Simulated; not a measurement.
# TlH5: one candidate of a structure search, part 3 of 3

The task: take a trial cell of TlH5 to zero force and stress.

DFT PBE, scalar-relativistic, plane waves, PAW. The steps go on from the part before.

**5. Changed: mp_grid.grid [5, 5, 8], scf.algorithm direct_min**

The input, input.yaml:

```yaml
crystal:
  lattice:
    - [6.2928189058, 0.0, 0.0]
    - [0.0, 6.2928189058, 0.0]
    - [0.0, 0.0, 4.0425567794]
  atoms:
    - { symbol: Tl, position: [0.5, 0.5, 0.0] }
    - { symbol: H, position: [0.0611426797, 0.5, 0.0] }
    - { symbol: H, position: [0.9388573203, 0.5, 0.0] }
    - { symbol: H, position: [0.5, 0.0611426797, 0.0] }
    - { symbol: H, position: [0.5, 0.9388573203, 0.0] }
    - { symbol: H, position: [0.5, 0.5, 0.5] }
basis:
  ecutwfc: 420
kpoints:
  mp_grid: { grid: [5, 5, 8] }
hamiltonian:
  xc: pbe
scf:
  occupations: { method: gaussian, width: 0.1 }
  algorithm: direct_min
output:
  forces: true
  eigenvalues: true
  stress: true
```

Run with:

```bash
dft run input.yaml --threads 1 --pin off --max-ram 2048MiB --backend cpu --events-out ev --progress --plain --runs-dir out
```

The program printed, shortened:

```text
Warning: RAYON_NUM_THREADS=1 ignored (pool sized by the plan → 1); use --threads N
[...]
Pseudopotentials: kind: paw
Pseudopotential: Tl, paw, valence charge 13, recommended cutoff 420 eV (normal), Tl.paw
Pseudopotential: H, paw, valence charge 1, recommended cutoff 420 eV (normal), H.paw
Functional definition: PBE
[...]
Crystal: 6 atoms, lattice volume = 160.084 Å³
[...]
  atom   6  H      0.00000000     0.00000000     0.00000000
[...]
--- Stress (GPa, compression-positive) ---
       -0.051144       0.000000       0.000000
        0.000000      -0.051144       0.000000
        0.000000       0.000000       1.199388
  P = ⅓ Tr σ = 0.3657 GPa (3.657 kbar)
--- Band table (eV; the first three rows and the last of 30) ---
  k-point 0: bands = ["-12.4038", "-12.1469", "-12.1000", "-11.9410", "-11.9410", "-8.6277", "-7.3672", "-6.4165", "-0.1651", "-0.1651", "2.2231", "3.3581", "3.6279", "5.5611", "5.5611"]
[...]
```

Run time: 14 s. Hardware: 1 thread of Arm Neoverse V2, shared host; peak memory 0.41 GiB.

```tsv
run	ending	energy change	pressure (GPa)	gap (eV)	force (eV/Å)	cycles	time
step 4	converged	0	0.0	0.00	0.00	-	1.9 min
variant	converged	+9.3 meV/atom	0.4	0.00	0.02	6	14 s
```

Changing the k-point mesh and solver moves the energy by +9.3 meV/atom, and the pressure goes from 0.0 to 0.4 GPa and the largest force goes from 0.00 to 0.02 eV/Å. Sampling errors of the energy have no fixed sign. Of the settings changed, the mesh is the one that moves energies this far. The variant is not converged in its settings.

**6. Outcome**

What follows sums up all 3 parts. Changes of volume or cell count from the first structure of part 1.

| quantity | value |
| --- | --- |
| symmetry at the end (tolerance 0.05 Å) | space group P4/mmm (No. 123) |
| conventional cell | a = 6.293 Å, b = 6.293 Å, c = 4.043 Å, α = 90.00°, β = 90.00°, γ = 90.00° |
| volume | 26.68 Å³/atom |
| energy over the elements (uncorrected; H, N, O, F and Cl as molecules) | +0.31 eV/atom |
| gap on the mesh | none (metal) |

What this shows: The space group P4/mmm (No. 123) is kept, and the volume per atom grows by 156.7 % from the first guess. The formation energy is positive, so the separate elements lie lower. No finished test with a distortion of lower symmetry is shown, so the end may be a saddle point. Spin-orbit coupling is left out for Tl.
